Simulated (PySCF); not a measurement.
**C3H9NSi: electronic excitations at several levels of theory**

Aim: compute the electronic excitations of C3H9NSi (`C1CN[SiH2]C1`) at several levels, and see how far they spread and what each costs.

Computed with PySCF 2.14.0, with density-fitted response routines of our own, on a single molecule in the gas phase. Atoms are numbered from 0 throughout.

## 1. The molecule as given

14 atoms, charge 0, multiplicity 1; geometry from: GFN2-xTB. The atoms were then displaced at random by about 0.01 Å, so the start is not that level's minimum.

Bonds of the start (Å): C0–C1 1.56, C1–N2 1.44, N2–Si3 1.77, Si3–C4 1.92, C4–C0 1.51, C0–H5 1.08, C0–H6 1.09, C1–H7 1.10, C1–H8 1.11, N2–H9 1.00, Si3–H10 1.45, Si3–H11 1.45, C4–H12 1.08, C4–H13 1.08.

## 2. Optimising the geometry at PBE0-D3(BJ)/def2-SVP

The job: settings as JSON, then the geometry in Å.

```
{"job": {"xc": "PBE0", "basis": "def2-SVP", "d3": "d3bj", "grid": 1, "shake": 0.01, "kind": "geom"}, "charge": 0, "multiplicity": 1}
C     -0.505700    -1.092300     0.343410
C     -1.321940     0.173140    -0.057880
N     -0.448260     1.301270     0.146490
Si     1.269570     0.947170    -0.058930
C      0.884100    -0.923220    -0.231480
H     -1.024630    -1.966750    -0.021450
H     -0.464150    -1.114490     1.428460
H     -1.618360     0.111330    -1.111240
H     -2.216940     0.292680     0.579590
H     -0.857580     2.203210     0.041320
H      1.972920     1.329010     1.153740
H      1.878720     1.488300    -1.256090
H      0.876970    -1.206320    -1.278360
H      1.568100    -1.558110     0.314670
```

On the command line:

```sh
OMP_NUM_THREADS=1 python probes_run.py task.json out
```

This one command runs all jobs of the session in turn.

Log:

```text
step   0  E = -463.45287616  max force = 0.042585
step   1  E = -463.45991729  max force = 0.005746
step   2  E = -463.46022037  max force = 0.002025
step   3  E = -463.46027369  max force = 0.000792
step   4  E = -463.46028136  max force = 0.000444
optimisation converged
```

Run time: 25 s. Hardware: 1 thread of Arm Neoverse V2, shared host; peak memory 0.49 GiB.

Relaxation path:

| step | energy from step 0 (eV) | largest force component (eV/Å) |
| --- | --- | --- |
| 0 | 0.0000 | 2.1898 |
| 1 | -0.1916 | 0.2955 |
| 2 | -0.1998 | 0.1041 |
| 3 | -0.2013 | 0.0407 |
| 4 | -0.2015 | 0.0228 |

Close pairs (by a distance rule), those that changed most:

| bond | before (Å) | after (Å) | change (Å) |
| --- | --- | --- | --- |
| Si3–H11 | 1.448 | 1.501 | +0.053 |
| Si3–H10 | 1.453 | 1.500 | +0.047 |
| N2–Si3 | 1.766 | 1.735 | -0.031 |
| C0–C1 | 1.558 | 1.530 | -0.028 |
| Si3–C4 | 1.917 | 1.891 | -0.026 |
| C0–C4 | 1.513 | 1.536 | +0.023 |
| C0–H5 | 1.080 | 1.102 | +0.022 |
| C4–H12 | 1.085 | 1.104 | +0.019 |

The next job starts from the end point, and lists it.

| at the end point | value |
| --- | --- |
| point group (found at 0.08 Å tolerance) | C1 |
| rotational constants (GHz, main isotopes) | 5.937, 4.269, 2.755 |
| dipole moment (D) | 0.97 |

## 3. Ultraviolet spectrum: HF/def2-SVPD

The job: settings as JSON, then the geometry in Å.

```
{"job": {"kind": "uv", "xc": "HF", "basis": "def2-SVPD", "ip": true}, "charge": 0, "multiplicity": 1}
C     -0.545885    -1.079377     0.344567
C     -1.329614     0.154497    -0.107761
N     -0.448775     1.293788     0.073851
Si     1.238378     0.892315     0.015988
C      0.899551    -0.959532    -0.162555
H     -1.034531    -2.005902     0.002478
H     -0.540773    -1.104534     1.447419
H     -1.648977     0.027522    -1.164156
H     -2.252694     0.261477     0.488897
H     -0.861901     2.212000    -0.011705
H      1.996580     1.279744     1.251127
H      1.994749     1.475802    -1.141569
H      0.963566    -1.224516    -1.231968
H      1.593817    -1.618310     0.379201
```

With the program's defaults for keys left out, this is: TDDFT HF/def2-SVPD, vertical, gas phase, core orbitals frozen in the response.

Log:

```text
final grid: 104896 points
cycle   1  E = -461.9788114198  dE =  7.803e-01  |g| = 3.916e-01  |ddm| = 4.399e+00
cycle   2  E = -462.0325967196  dE = -5.379e-02  |g| = 1.239e-01  |ddm| = 8.008e-01
cycle   3  E = -462.0372103817  dE = -4.614e-03  |g| = 5.537e-02  |ddm| = 3.214e-01
cycle   4  E = -462.0380660241  dE = -8.556e-04  |g| = 6.882e-03  |ddm| = 1.135e-01
cycle   5  E = -462.0380846223  dE = -1.860e-05  |g| = 2.367e-03  |ddm| = 2.260e-02
cycle   6  E = -462.0380870130  dE = -2.391e-06  |g| = 7.330e-04  |ddm| = 7.454e-03
cycle   7  E = -462.0380872979  dE = -2.849e-07  |g| = 1.820e-04  |ddm| = 2.820e-03
cycle   8  E = -462.0380873263  dE = -2.839e-08  |g| = 5.907e-05  |ddm| = 1.016e-03
cycle   9  E = -462.0380873281  dE = -1.813e-09  |g| = 1.683e-05  |ddm| = 1.931e-04
cycle  10  E = -462.0380873283  dE = -2.126e-10  |g| = 4.594e-06  |ddm| = 7.429e-05
converged SCF energy = -462.0380873283

Static polarisability (au): isotropic 63.960, principal 57.744 62.868 71.267

Singlet excitations
state   eV       nm        f      main configurations
  1   7.0229    176.5   0.00290   H->L 0.42, H->L+1 0.34, H->L+4 0.08
  2   7.7553    159.9   0.02039   H->L+1 0.31, H->L 0.24, H->L+3 0.16
  3   8.4762    146.3   0.00792   H->L+5 0.23, H->L+2 0.18, H->L+4 0.13
  4   8.7165    142.2   0.02044   H->L+2 0.47, H->L 0.15, H->L+3 0.13
  5   9.0679    136.7   0.05227   H->L+4 0.39, H-1->L+1 0.15
  6   9.1477    135.5   0.05939   H-1->L+1 0.49
  7   9.2237    134.4   0.04078   H-1->L 0.39, H->L+6 0.10, H-1->L+4 0.08
  8   9.3741    132.3   0.08262   H->L+6 0.35, H-1->L 0.10, H->L+3 0.10
  9   9.6714    128.2   0.09970   H->L+8 0.22, H->L+7 0.18, H-2->L+1 0.10
 10   9.7453    127.2   0.02855   H->L+3 0.15, H-2->L+1 0.11, H->L+8 0.10

Triplet excitations (Tamm-Dancoff, eV): 6.5784 7.3484 8.0564 8.2280
Vertical ionisation energy (delta-SCF) = 7.5426 eV
```

Run time: 11 s. Hardware: 1 thread of Arm Neoverse V2, shared host; peak memory 0.71 GiB.

The orbitals next to the gap, with their largest atomic shares:

| orbital | eV | atoms |
| --- | --- | --- |
| HOMO−3 | -12.99 | C1 27 %, C0 22 %, C4 16 % |
| HOMO−2 | -12.37 | Si3 22 %, H11 14 %, H10 14 % |
| HOMO−1 | -11.49 | C4 37 %, Si3 23 %, C0 12 % |
| HOMO | -9.83 | N2 53 %, C1 12 %, Si3 10 % |
| LUMO | 2.63 | Si3 40 %, C1 9 %, H9 7 % |
| LUMO+1 | 3.06 | Si3 22 %, C4 17 %, H9 11 % |
| LUMO+2 | 3.27 | Si3 29 %, C1 14 %, H8 8 % |

With each of the 10 states as a Gaussian band of 0.4 eV half-width at 1/e, the curve within the window shown has maxima at 159 nm (ε 850), 132 nm (ε 11,000) L/(mol cm). Beyond the last state computed it falls off for lack of states. The curve at chosen wavelengths:

```csv
nm,ε (L/mol/cm)
123,2589
126,6191
129,9290
131,10384
134,10231
137,7933
140,4872
142,3224
145,1663
148,896
151,618
153,620
156,755
159,845
162,768
164,642
167,431
170,274
173,189
175,159
178,128
181,98
184,68
186,50
189,28
192,14
```

Ground-state properties from the same run:

| property | computed |
| --- | --- |
| dipole moment (D) | 0.85 |
| polarisability (Å³) | 9.48 |
| HOMO–LUMO gap (eV) | 12.46 |
| −ε(HOMO) (eV) | 9.83 |

## 4. TDDFT and polarisability: LDA/def2-SVPD

Same as in step 3 but for these lines:

```diff
@@ -1,2 +1,2 @@
-{"job": {"kind": "uv", "xc": "HF", "basis": "def2-SVPD", "ip": true}, "charge": 0, "multiplicity": 1}
+{"job": {"kind": "uv", "xc": "LDA", "basis": "def2-SVPD", "ip": true}, "charge": 0, "multiplicity": 1}
 C     -0.545885    -1.079377     0.344567
```

Method: TDDFT LDA/def2-SVPD, vertical, gas phase, core orbitals frozen in the response.

Log:

```text
coarse grid: 11528 points
cycle   1  E = -460.8825341243  dE =  2.757e-01  |g| = 6.205e-01  |ddm| = 5.052e+00
cycle   2  E = -460.5658097768  dE =  3.167e-01  |g| = 1.273e+00  |ddm| = 2.035e+00
cycle   3  E = -460.9817125919  dE = -4.159e-01  |g| = 1.145e-01  |ddm| = 1.509e+00
cycle   4  E = -460.9841266982  dE = -2.414e-03  |g| = 6.819e-02  |ddm| = 2.531e-01
cycle   5  E = -460.9851827848  dE = -1.056e-03  |g| = 1.343e-02  |ddm| = 1.039e-01
cycle   6  E = -460.9852339379  dE = -5.115e-05  |g| = 1.456e-03  |ddm| = 3.593e-02
cycle   7  E = -460.9852344979  dE = -5.600e-07  |g| = 4.269e-04  |ddm| = 4.191e-03
final grid: 104896 points
cycle   8  E = -461.0650062641  dE = -4.156e-05  |g| = 3.474e-03  |ddm| = 1.212e-01
cycle   9  E = -461.0649987808  dE =  7.483e-06  |g| = 6.392e-03  |ddm| = 1.101e-02
cycle  10  E = -461.0650093406  dE = -1.056e-05  |g| = 5.222e-04  |ddm| = 7.463e-03
cycle  11  E = -461.0650093813  dE = -4.072e-08  |g| = 3.452e-04  |ddm| = 1.094e-03
cycle  12  E = -461.0650094073  dE = -2.603e-08  |g| = 5.440e-05  |ddm| = 4.474e-04
cycle  13  E = -461.0650094081  dE = -7.273e-10  |g| = 1.692e-05  |ddm| = 1.419e-04
converged SCF energy = -461.0650094081

Static polarisability (au): isotropic 73.238, principal 64.881 71.475 83.359

Singlet excitations
state   eV       nm        f      main configurations
  1   5.0293    246.5   0.00367   H->L 0.93
  2   5.0934    243.4   0.00813   H->L+1 0.93
  3   6.0740    204.1   0.00284   H->L+2 0.99
  4   6.1686    201.0   0.00052   H->L+3 0.99
  5   6.2981    196.9   0.00129   H->L+4 0.96
  6   6.4751    191.5   0.02099   H->L+5 0.59, H->L+6 0.35
  7   6.5235    190.1   0.01218   H->L+6 0.60, H->L+5 0.38
  8   6.9744    177.8   0.03994   H->L+7 0.73, H-1->L 0.16
  9   7.0196    176.6   0.06849   H-1->L+1 0.47, H-1->L 0.33, H->L+7 0.17
 10   7.1566    173.2   0.04898   H-1->L+1 0.47, H-1->L 0.46

Triplet excitations (Tamm-Dancoff, eV): 4.8307 5.0115 6.0058 6.1000
Vertical ionisation energy (delta-SCF) = 8.5045 eV
```

Wall time 31 s (1 thread of Arm Neoverse V2, shared host); peak memory 0.48 GiB.

In short: HOMO -5.27 eV, LUMO -0.33 eV; lowest singlet 5.03 eV.

## 5. Excited states and response: PBE/def2-SVPD

Same as in step 4 but for these lines:

```diff
@@ -1,2 +1,2 @@
-{"job": {"kind": "uv", "xc": "LDA", "basis": "def2-SVPD", "ip": true}, "charge": 0, "multiplicity": 1}
+{"job": {"kind": "uv", "xc": "PBE", "basis": "def2-SVPD", "ip": true}, "charge": 0, "multiplicity": 1}
 C     -0.545885    -1.079377     0.344567
```

Level: TDDFT PBE/def2-SVPD, vertical, gas phase, core orbitals frozen in the response.

Log:

```text
coarse grid: 11528 points
cycle   1  E = -463.2326543481  dE =  2.719e-01  |g| = 5.964e-01  |ddm| = 4.973e+00
cycle   2  E = -462.9623282983  dE =  2.703e-01  |g| = 1.187e+00  |ddm| = 1.970e+00
cycle   3  E = -463.3241337523  dE = -3.618e-01  |g| = 1.104e-01  |ddm| = 1.449e+00
cycle   4  E = -463.3265898860  dE = -2.456e-03  |g| = 6.044e-02  |ddm| = 2.525e-01
cycle   5  E = -463.3274387246  dE = -8.488e-04  |g| = 1.262e-02  |ddm| = 9.844e-02
cycle   6  E = -463.3274819908  dE = -4.327e-05  |g| = 1.849e-03  |ddm| = 3.096e-02
cycle   7  E = -463.3274829276  dE = -9.368e-07  |g| = 5.447e-04  |ddm| = 4.937e-03
final grid: 104896 points
cycle   8  E = -463.4045591157  dE = -1.986e-05  |g| = 1.252e-02  |ddm| = 1.286e-01
cycle   9  E = -463.4044547827  dE =  1.043e-04  |g| = 2.369e-02  |ddm| = 3.740e-02
cycle  10  E = -463.4045988507  dE = -1.441e-04  |g| = 1.726e-03  |ddm| = 2.692e-02
cycle  11  E = -463.4045994998  dE = -6.491e-07  |g| = 5.217e-04  |ddm| = 2.728e-03
cycle  12  E = -463.4045995652  dE = -6.537e-08  |g| = 5.136e-05  |ddm| = 1.032e-03
cycle  13  E = -463.4045995657  dE = -5.149e-10  |g| = 2.901e-05  |ddm| = 1.353e-04
converged SCF energy = -463.4045995657

Static polarisability (au): isotropic 71.973, principal 63.619 70.387 81.913

Singlet excitations
state   eV       nm        f      main configurations
  1   5.0724    244.4   0.00190   H->L 0.79, H->L+1 0.20
  2   5.1407    241.2   0.00953   H->L+1 0.79, H->L 0.20
  3   6.0569    204.7   0.00247   H->L+2 0.99
  4   6.1607    201.3   0.00081   H->L+3 1.00
  5   6.2772    197.5   0.00098   H->L+4 0.97
  6   6.4902    191.0   0.00827   H->L+6 0.92
  7   6.5054    190.6   0.02507   H->L+5 0.95
  8   7.0218    176.6   0.02227   H->L+7 0.56, H-1->L 0.33, H-1->L+1 0.09
  9   7.0558    175.7   0.07684   H->L+7 0.37, H-1->L 0.30, H-1->L+1 0.30
 10   7.2178    171.8   0.05551   H-1->L+1 0.60, H-1->L 0.34

Triplet excitations (Tamm-Dancoff, eV): 4.8653 5.0191 5.9659 6.0616
Vertical ionisation energy (delta-SCF) = 8.3736 eV
```

Wall time 48 s (1 thread of Arm Neoverse V2, shared host); peak memory 0.64 GiB.

This run: HOMO -5.18 eV, LUMO -0.16 eV; lowest singlet 5.07 eV.

## 6. TDDFT and polarisability: B3LYP/def2-SVPD

Same as in step 5 but for these lines:

```diff
@@ -1,2 +1,2 @@
-{"job": {"kind": "uv", "xc": "PBE", "basis": "def2-SVPD", "ip": true}, "charge": 0, "multiplicity": 1}
+{"job": {"kind": "uv", "xc": "B3LYP", "basis": "def2-SVPD", "ip": true}, "charge": 0, "multiplicity": 1}
 C     -0.545885    -1.079377     0.344567
```

Level: TDDFT B3LYP/def2-SVPD, vertical, gas phase, core orbitals frozen in the response.

Log:

```text
coarse grid: 11528 points
cycle   1  E = -463.6888446511  dE =  3.474e-01  |g| = 4.915e-01  |ddm| = 4.978e+00
cycle   2  E = -463.6108153277  dE =  7.803e-02  |g| = 7.494e-01  |ddm| = 1.335e+00
cycle   3  E = -463.7484282086  dE = -1.376e-01  |g| = 6.275e-02  |ddm| = 8.436e-01
cycle   4  E = -463.7491446922  dE = -7.165e-04  |g| = 3.287e-02  |ddm| = 1.341e-01
cycle   5  E = -463.7494038307  dE = -2.591e-04  |g| = 6.746e-03  |ddm| = 4.926e-02
cycle   6  E = -463.7494149383  dE = -1.111e-05  |g| = 1.162e-03  |ddm| = 1.684e-02
cycle   7  E = -463.7494153195  dE = -3.812e-07  |g| = 2.507e-04  |ddm| = 2.847e-03
final grid: 104896 points
cycle   8  E = -463.8156991370  dE = -2.853e-05  |g| = 4.843e-03  |ddm| = 9.353e-02
cycle   9  E = -463.8156919244  dE =  7.213e-06  |g| = 7.241e-03  |ddm| = 1.328e-02
cycle  10  E = -463.8157052451  dE = -1.332e-05  |g| = 4.525e-04  |ddm| = 8.400e-03
cycle  11  E = -463.8157052817  dE = -3.666e-08  |g| = 2.193e-04  |ddm| = 7.610e-04
cycle  12  E = -463.8157052923  dE = -1.059e-08  |g| = 3.256e-05  |ddm| = 3.376e-04
cycle  13  E = -463.8157052926  dE = -2.700e-10  |g| = 7.562e-06  |ddm| = 1.005e-04
converged SCF energy = -463.8157052926

Static polarisability (au): isotropic 69.579, principal 61.953 68.116 78.667

Singlet excitations
state   eV       nm        f      main configurations
  1   5.5595    223.0   0.00248   H->L 0.81, H->L+1 0.18
  2   5.7571    215.4   0.01103   H->L+1 0.81, H->L 0.17
  3   6.6366    186.8   0.00248   H->L+2 0.76, H->L+3 0.17
  4   6.7313    184.2   0.00041   H->L+3 0.73, H->L+2 0.21
  5   6.9143    179.3   0.00018   H->L+4 0.95
  6   7.1264    174.0   0.03989   H->L+6 0.66, H->L+5 0.27
  7   7.1859    172.5   0.00382   H->L+5 0.63, H->L+6 0.30
  8   7.5842    163.5   0.01077   H-1->L 0.81, H->L+7 0.16
  9   7.6146    162.8   0.07028   H->L+7 0.68, H-1->L 0.14, H-1->L+1 0.12
 10   7.7190    160.6   0.09065   H-1->L+1 0.84, H->L+7 0.10

Triplet excitations (Tamm-Dancoff, eV): 5.3180 5.6245 6.5338 6.6304
Vertical ionisation energy (delta-SCF) = 8.5851 eV
```

Wall time 42 s (1 thread of Arm Neoverse V2, shared host); peak memory 0.77 GiB.

In short: HOMO -6.30 eV, LUMO 0.32 eV; lowest singlet 5.56 eV.

## 7. Excited states and response: PBE0/def2-SVPD

Same as in step 6 but for these lines:

```diff
@@ -1,2 +1,2 @@
-{"job": {"kind": "uv", "xc": "B3LYP", "basis": "def2-SVPD", "ip": true}, "charge": 0, "multiplicity": 1}
+{"job": {"kind": "uv", "xc": "PBE0", "basis": "def2-SVPD", "ip": true}, "charge": 0, "multiplicity": 1}
 C     -0.545885    -1.079377     0.344567
```

Method: TDDFT PBE0/def2-SVPD, vertical, gas phase, core orbitals frozen in the response.

Log:

```text
coarse grid: 11528 points
cycle   1  E = -463.3619819071  dE =  3.645e-01  |g| = 4.213e-01  |ddm| = 4.676e+00
cycle   2  E = -463.3221800279  dE =  3.980e-02  |g| = 5.883e-01  |ddm| = 1.114e+00
cycle   3  E = -463.4064159585  dE = -8.424e-02  |g| = 4.642e-02  |ddm| = 6.754e-01
cycle   4  E = -463.4067812099  dE = -3.653e-04  |g| = 2.586e-02  |ddm| = 9.867e-02
cycle   5  E = -463.4069427397  dE = -1.615e-04  |g| = 4.853e-03  |ddm| = 4.001e-02
cycle   6  E = -463.4069484279  dE = -5.688e-06  |g| = 7.438e-04  |ddm| = 1.251e-02
final grid: 104896 points
cycle   7  E = -463.4642200724  dE = -2.088e-05  |g| = 7.589e-03  |ddm| = 9.019e-02
cycle   8  E = -463.4642068947  dE =  1.318e-05  |g| = 1.053e-02  |ddm| = 1.986e-02
cycle   9  E = -463.4642350350  dE = -2.814e-05  |g| = 6.182e-04  |ddm| = 1.269e-02
cycle  10  E = -463.4642351117  dE = -7.668e-08  |g| = 2.248e-04  |ddm| = 9.652e-04
cycle  11  E = -463.4642351228  dE = -1.108e-08  |g| = 3.264e-05  |ddm| = 3.758e-04
cycle  12  E = -463.4642351230  dE = -2.547e-10  |g| = 1.145e-05  |ddm| = 1.191e-04
converged SCF energy = -463.4642351230

Static polarisability (au): isotropic 69.021, principal 61.361 67.628 78.074

Singlet excitations
state   eV       nm        f      main configurations
  1   5.7349    216.2   0.00365   H->L 0.80, H->L+1 0.18
  2   5.9681    207.7   0.01073   H->L+1 0.79, H->L 0.18
  3   6.8696    180.5   0.00193   H->L+2 0.64, H->L+3 0.26
  4   6.9940    177.3   0.00112   H->L+3 0.62, H->L+2 0.32
  5   7.1845    172.6   0.00033   H->L+4 0.94
  6   7.3949    167.7   0.03678   H->L+6 0.92
  7   7.4731    165.9   0.00687   H->L+5 0.89
  8   7.7747    159.5   0.03393   H->L+7 0.61, H-1->L 0.27
  9   7.8250    158.4   0.06061   H-1->L 0.66, H->L+7 0.19, H-1->L+1 0.10
 10   7.8957    157.0   0.09533   H-1->L+1 0.81, H->L+7 0.13

Triplet excitations (Tamm-Dancoff, eV): 5.4522 5.8103 6.7291 6.8465
Vertical ionisation energy (delta-SCF) = 8.5324 eV
```

Wall time 43 s (1 thread of Arm Neoverse V2, shared host); peak memory 0.78 GiB.

This run: HOMO -6.51 eV, LUMO 0.59 eV; lowest singlet 5.73 eV.

## 8. TDDFT and polarisability: BHandHLYP/def2-SVPD

Same as in step 7 but for these lines:

```diff
@@ -1,2 +1,2 @@
-{"job": {"kind": "uv", "xc": "PBE0", "basis": "def2-SVPD", "ip": true}, "charge": 0, "multiplicity": 1}
+{"job": {"kind": "uv", "xc": "BHandHLYP", "basis": "def2-SVPD", "ip": true}, "charge": 0, "multiplicity": 1}
 C     -0.545885    -1.079377     0.344567
```

With the program's defaults for keys left out, this is: TDDFT BHandHLYP/def2-SVPD, vertical, gas phase, core orbitals frozen in the response.

Log:

```text
coarse grid: 11528 points
cycle   1  E = -463.6034640283  dE =  4.899e-01  |g| = 3.589e-01  |ddm| = 4.641e+00
cycle   2  E = -463.6128202625  dE = -9.356e-03  |g| = 3.276e-01  |ddm| = 8.587e-01
cycle   3  E = -463.6372638293  dE = -2.444e-02  |g| = 4.959e-02  |ddm| = 4.013e-01
cycle   4  E = -463.6378150254  dE = -5.512e-04  |g| = 1.589e-02  |ddm| = 8.196e-02
cycle   5  E = -463.6378778882  dE = -6.286e-05  |g| = 3.174e-03  |ddm| = 2.572e-02
cycle   6  E = -463.6378804707  dE = -2.583e-06  |g| = 5.703e-04  |ddm| = 6.683e-03
final grid: 104896 points
cycle   7  E = -463.6811933946  dE = -1.391e-05  |g| = 2.661e-03  |ddm| = 5.805e-02
cycle   8  E = -463.6811934527  dE = -5.816e-08  |g| = 2.713e-03  |ddm| = 7.945e-03
cycle   9  E = -463.6811953160  dE = -1.863e-06  |g| = 1.601e-04  |ddm| = 3.687e-03
cycle  10  E = -463.6811953202  dE = -4.187e-09  |g| = 1.194e-04  |ddm| = 4.043e-04
cycle  11  E = -463.6811953234  dE = -3.221e-09  |g| = 1.488e-05  |ddm| = 1.696e-04
cycle  12  E = -463.6811953235  dE = -6.889e-11  |g| = 3.313e-06  |ddm| = 4.433e-05
converged SCF energy = -463.6811953235

Static polarisability (au): isotropic 66.790, principal 59.800 65.520 75.051

Singlet excitations
state   eV       nm        f      main configurations
  1   6.1880    200.4   0.00314   H->L 0.52, H->L+1 0.41
  2   6.6038    187.7   0.01394   H->L+1 0.49, H->L 0.37
  3   7.4247    167.0   0.00267   H->L+2 0.33, H->L+3 0.32, H->L+5 0.14
  4   7.5900    163.4   0.00420   H->L+2 0.56, H->L+3 0.30
  5   7.8458    158.0   0.00229   H->L+4 0.81
  6   8.0646    153.7   0.04939   H->L+6 0.77, H->L+3 0.11
  7   8.2166    150.9   0.01236   H->L+5 0.54, H-1->L+1 0.15, H->L+3 0.09
  8   8.3250    148.9   0.01768   H-1->L 0.75
  9   8.3495    148.5   0.06955   H-1->L+1 0.60, H->L+7 0.16
 10   8.4897    146.0   0.11067   H->L+7 0.65, H-1->L+1 0.14

Triplet excitations (Tamm-Dancoff, eV): 5.8794 6.4097 7.2469 7.4336
Vertical ionisation energy (delta-SCF) = 8.5205 eV
```

Wall time 43 s (1 thread of Arm Neoverse V2, shared host); peak memory 0.78 GiB.

In short: HOMO -7.80 eV, LUMO 1.12 eV; lowest singlet 6.19 eV.

## 9. TDDFT and polarisability: CAM-B3LYP/def2-SVPD

Same as in step 8 but for these lines:

```diff
@@ -1,2 +1,2 @@
-{"job": {"kind": "uv", "xc": "BHandHLYP", "basis": "def2-SVPD", "ip": true}, "charge": 0, "multiplicity": 1}
+{"job": {"kind": "uv", "xc": "CAM-B3LYP", "basis": "def2-SVPD", "ip": true}, "charge": 0, "multiplicity": 1}
 C     -0.545885    -1.079377     0.344567
```

Level: TDDFT CAM-B3LYP/def2-SVPD, vertical, gas phase, core orbitals frozen in the response.

Log:

```text
coarse grid: 11528 points
cycle   1  E = -463.5943047855  dE =  4.893e-01  |g| = 3.873e-01  |ddm| = 4.843e+00
cycle   2  E = -463.5926856333  dE =  1.619e-03  |g| = 4.170e-01  |ddm| = 8.954e-01
cycle   3  E = -463.6313966896  dE = -3.871e-02  |g| = 4.093e-02  |ddm| = 4.590e-01
cycle   4  E = -463.6317377655  dE = -3.411e-04  |g| = 2.012e-02  |ddm| = 8.172e-02
cycle   5  E = -463.6318364023  dE = -9.864e-05  |g| = 3.626e-03  |ddm| = 2.990e-02
cycle   6  E = -463.6318399002  dE = -3.498e-06  |g| = 6.750e-04  |ddm| = 9.887e-03
final grid: 104896 points
cycle   7  E = -463.6996097383  dE = -2.268e-05  |g| = 3.292e-03  |ddm| = 5.849e-02
cycle   8  E = -463.6996095220  dE =  2.163e-07  |g| = 3.550e-03  |ddm| = 9.467e-03
cycle   9  E = -463.6996126260  dE = -3.104e-06  |g| = 2.334e-04  |ddm| = 4.565e-03
cycle  10  E = -463.6996126333  dE = -7.298e-09  |g| = 1.747e-04  |ddm| = 5.435e-04
cycle  11  E = -463.6996126400  dE = -6.754e-09  |g| = 1.868e-05  |ddm| = 2.431e-04
cycle  12  E = -463.6996126401  dE = -1.155e-10  |g| = 4.591e-06  |ddm| = 5.897e-05
converged SCF energy = -463.6996126401

Static polarisability (au): isotropic 68.285, principal 61.144 66.936 76.775

Singlet excitations
state   eV       nm        f      main configurations
  1   5.8901    210.5   0.00276   H->L 0.55, H->L+1 0.40
  2   6.2720    197.7   0.01192   H->L+1 0.51, H->L 0.35
  3   7.1472    173.5   0.00234   H->L+3 0.43, H->L+5 0.19, H->L+2 0.17
  4   7.2816    170.3   0.00469   H->L+2 0.70, H->L+3 0.18
  5   7.5364    164.5   0.00079   H->L+4 0.79
  6   7.7324    160.3   0.04534   H->L+6 0.81, H->L+3 0.08
  7   7.9473    156.0   0.01245   H->L+5 0.54, H->L+3 0.13, H-1->L+1 0.10
  8   8.0576    153.9   0.02288   H-1->L 0.34, H->L+7 0.25, H-1->L+1 0.18
  9   8.0654    153.7   0.04060   H-1->L 0.41, H-1->L+1 0.22, H->L+7 0.19
 10   8.1688    151.8   0.11617   H-1->L+1 0.39, H->L+7 0.36

Triplet excitations (Tamm-Dancoff, eV): 5.6062 6.0925 6.9770 7.1439
Vertical ionisation energy (delta-SCF) = 8.6819 eV
```

Wall time 53 s (1 thread of Arm Neoverse V2, shared host); peak memory 0.89 GiB.

Key values: HOMO -7.90 eV, LUMO 1.27 eV; lowest singlet 5.89 eV.

(Part 1 of 2 ends here.)
